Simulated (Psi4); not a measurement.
# SnSe (SMILES [Se][Sn]): HF/STO-3G

What is the energy change on altering one bond length of SnSe at HF/STO-3G? 

Program for the calculation: Psi4 1.11.

6 further runs of the same task are left out: 4 that didn't finish, 2 set aside as unsound or not needed.

### Step 1. Starting point

SnSe has 2 atoms, charge 0, and is taken as a singlet. As SMILES, `[Se][Sn]`. The shape is that of a PBE0-D4/def2-TZVP optimisation.

Bond lengths: Se1–Sn2 2.325 Å.

### Step 2. The energy at HF/STO-3G

The input, job.json:

```json
{
  "schema_name": "qcschema_input",
  "schema_version": 1,
  "molecule": {
    "schema_name": "qcschema_molecule",
    "schema_version": 2,
    "symbols": ["Se", "Sn"],
    "geometry": [0.0, 0.0, 0.01233991, 0.0, 0.0, 4.40648227],
    "molecular_charge": 0,
    "molecular_multiplicity": 1,
    "fix_symmetry": "c1",
    "fix_com": true,
    "fix_orientation": true
  },
  "driver": "energy",
  "model": {
    "method": "scf",
    "basis": "STO-3G"
  },
  "keywords": {
    "reference": "rhf",
    "puream": true,
    "e_convergence": 1e-09,
    "d_convergence": 1e-08,
    "scf_type": "pk"
  }
}
```

On the command line:

```sh
$ psi4 --qcschema job.json -n 1 --memory 2200MB
```

stdout, shortened:

```text
[...]
  Running in c1 symmetry.
[...]
  Nuclear repulsion =  386.878680917383861
[...]
  Multiplicity = 1
[...]
  Nalpha       = 42
  Nbeta        = 42
[...]
    Number of basis functions: 45
[...]
   @RHF iter   1: -8336.82191813589088   -4.89342e+00   7.37142e-03 ADIIS/DIIS
[...]
   @RHF iter   9: -8336.87043166736657   -1.45519e-11   6.72732e-09 DIIS
[...]
    Orbital Energies [Eh]
    ---------------------
    Doubly Occupied:
       1A   -1029.854549     2A   -455.456015     3A   -153.489403
       4A   -145.318417     5A   -145.318417     6A   -145.317738
       7A    -58.625732     8A    -53.339561     9A    -53.338868
      10A    -53.338868    11A    -29.569975    12A    -26.552438
      13A    -26.552438    14A    -26.550209    15A    -18.155294
      16A    -18.155294    17A    -18.152911    18A    -18.152911
      19A    -18.151496    20A     -8.102217    21A     -5.941741
      22A     -5.935382    23A     -5.935382    24A     -4.789874
      25A     -3.543766    26A     -3.543766    27A     -3.535286
      28A     -1.556358    29A     -1.554061    30A     -1.554061
      31A     -1.548922    32A     -1.548922    33A     -0.869390
      34A     -0.864755    35A     -0.864755    36A     -0.857546
[...]
  @RHF Final Energy: -8336.87043166736657
   => Energetics <=
    Nuclear Repulsion Energy =            386.8786809173838606
    One-Electron Energy =              -12350.4877714111134992
    Two-Electron Energy =                3626.7386588263625526
    Total Energy =                      -8336.8704316673683934
[...]
 Multipole Moments:
 ------------------------------------------------------------------------------------
     Multipole            Electronic (a.u.)      Nuclear  (a.u.)        Total (a.u.)
 ------------------------------------------------------------------------------------
 L = 1.  Multiply by 2.5417464519 to convert [e a0] to [Debye]
 Dipole X            :          0.0000000            0.0000000            0.0000000
 Dipole Y            :          0.0000000            0.0000000            0.0000000
 Dipole Z            :       -219.3349008          220.7436704            1.4087696
 Magnitude           :                                                    1.4087696
[...]
```

The result, in JSON:

```text
{
 "driver": "energy",
 "model": {
  "method": "scf",
  "basis": "STO-3G"
 },
 "success": true,
 "return_result": -8336.870431667367,
 "properties": {
  "calcinfo_nbasis": 45,
  "calcinfo_nmo": 45,
  "calcinfo_nalpha": 42,
  "calcinfo_nbeta": 42,
  "calcinfo_natom": 2,
  "nuclear_repulsion_energy": 386.87868091738386,
  "return_energy": -8336.870431667367,
  "scf_one_electron_energy": -12350.487771411113,
  "scf_two_electron_energy": 3626.7386588263626,
  "scf_dipole_moment": [5.4995992151521406e-14, 4.1902070824677926e-14, 1.408769612602498],
  "scf_total_energy": -8336.870431667367,
  "scf_iterations": 9
 }
}
```

Run time: 4.5 s. Hardware: 1 thread of Intel Xeon at 2.50GHz (Skylake/Cascade Lake), shared host; peak memory 0.2 GiB.

### Step 3. The distorted shape: energy and gradient at HF/STO-3G

The input, job.py:

```python
import psi4

psi4.set_memory('2200 MB')
psi4.set_num_threads(1)
psi4.core.set_output_file('psi4.out', False)

molecule = psi4.geometry("""
Se
Sn 1 2.6741
units angstrom
symmetry c1
""")

options = {'basis': 'STO-3G', 'puream': True, 'e_convergence': 1e-09, 'd_convergence': 1e-08, 'scf_type': 'pk'}
psi4.set_options(options)

e, wfn = psi4.gradient('hf', molecule=molecule, return_wfn=True)
psi4.oeprop(wfn, 'WIBERG_LOWDIN_INDICES', 'LOWDIN_CHARGES', 'QUADRUPOLE', title='HF')
print('gradient / Eh bohr^-1')
print(e.np.round(6))
print(f'energy = {wfn.energy():.10f} Eh')
```

On the command line:

```sh
$ python job.py
```

psi4.out, shortened:

```text
[...]
  Running in c1 symmetry.
[...]
  Nuclear repulsion =  336.412721341385918
[...]
  Multiplicity = 1
[...]
  Nalpha       = 42
  Nbeta        = 42
[...]
    Number of basis functions: 45
[...]
   @RHF iter   1: -8336.69464974826769   -5.18759e+00   8.16021e-03 DIIS/ADIIS
[...]
   @RHF iter  11: -8336.80495017349313    0.00000e+00   2.47247e-09 DIIS
[...]
  @RHF Final Energy: -8336.80495017349313
   => Energetics <=
    Nuclear Repulsion Energy =            336.4127213413859181
    One-Electron Energy =              -12250.8005653656564391
    Two-Electron Energy =                3577.5828938507761450
    Total Energy =                      -8336.8049501734931255
[...]
  -Total Gradient:
     Atom            X                  Y                   Z
    ------   -----------------  -----------------  -----------------
       1       -0.000000000000     0.000000000000    -0.128487273486
       2        0.000000000000    -0.000000000000     0.128487273559
[...]
 Multipole Moments:
 ------------------------------------------------------------------------------------
     Multipole            Electronic (a.u.)      Nuclear  (a.u.)        Total (a.u.)
 ------------------------------------------------------------------------------------
 L = 1.  Multiply by 2.5417464519 to convert [e a0] to [Debye]
 Dipole X            :         -0.0000000            0.0000000           -0.0000000
 Dipole Y            :         -0.0000000            0.0000000           -0.0000000
 Dipole Z            :          4.0678569           -2.0446253            2.0232316
 Magnitude           :                                                    2.0232316
 L = 2.  Multiply by 1.3450342976 to convert [e a0^2] to [Debye ang]
 Quadrupole XX       :        -27.8042274            0.0000000          -27.8042274
 Quadrupole XY       :          0.0000000            0.0000000            0.0000000
[...]
```

The script printed:

```text
gradient / Eh bohr^-1
[[-0.        0.       -0.128487]
 [ 0.       -0.        0.128487]]
energy = -8336.8049501735 Eh
```

It took 7.5 s on 1 thread of Intel Xeon at 2.50GHz (Skylake/Cascade Lake), shared host; peak memory 0.2 GiB.

### Step 4. Results

Level: HF/STO-3G.

| quantity | value |
| --- | --- |
| first shape: total energy | -8336.87043 Eh |
| first shape: dipole moment | 3.58 D |
| first shape: HOMO energy | -5.82 eV |
| first shape: LUMO energy | 4.32 eV |
| first shape: HOMO–LUMO gap | 10.14 eV |
| distorted shape: total energy | -8336.80495 Eh |
| distorted shape: dipole moment | 5.14 D |
| distorted shape: HOMO energy | -4.50 eV |
| distorted shape: LUMO energy | 3.55 eV |
| distorted shape: HOMO–LUMO gap | 8.05 eV |
| distorted shape: largest force on an atom | 6.607 eV/Å |
| energy change with the Se1–Sn2 bond stretched from 2.325 to 2.674 Å | 1.782 eV |

**Reading.** With the Se1–Sn2 bond stretched from 2.325 to 2.674 Å the energy rises by 1.78 eV (172 kJ/mol). The first shape isn't relaxed at this level, so the change isn't measured from a minimum. The minimal basis adds a large error of its own. Relativity is left out (first shape) although the molecule holds a heavy atom. Relativity is left out (distorted shape) although the molecule holds a heavy atom.
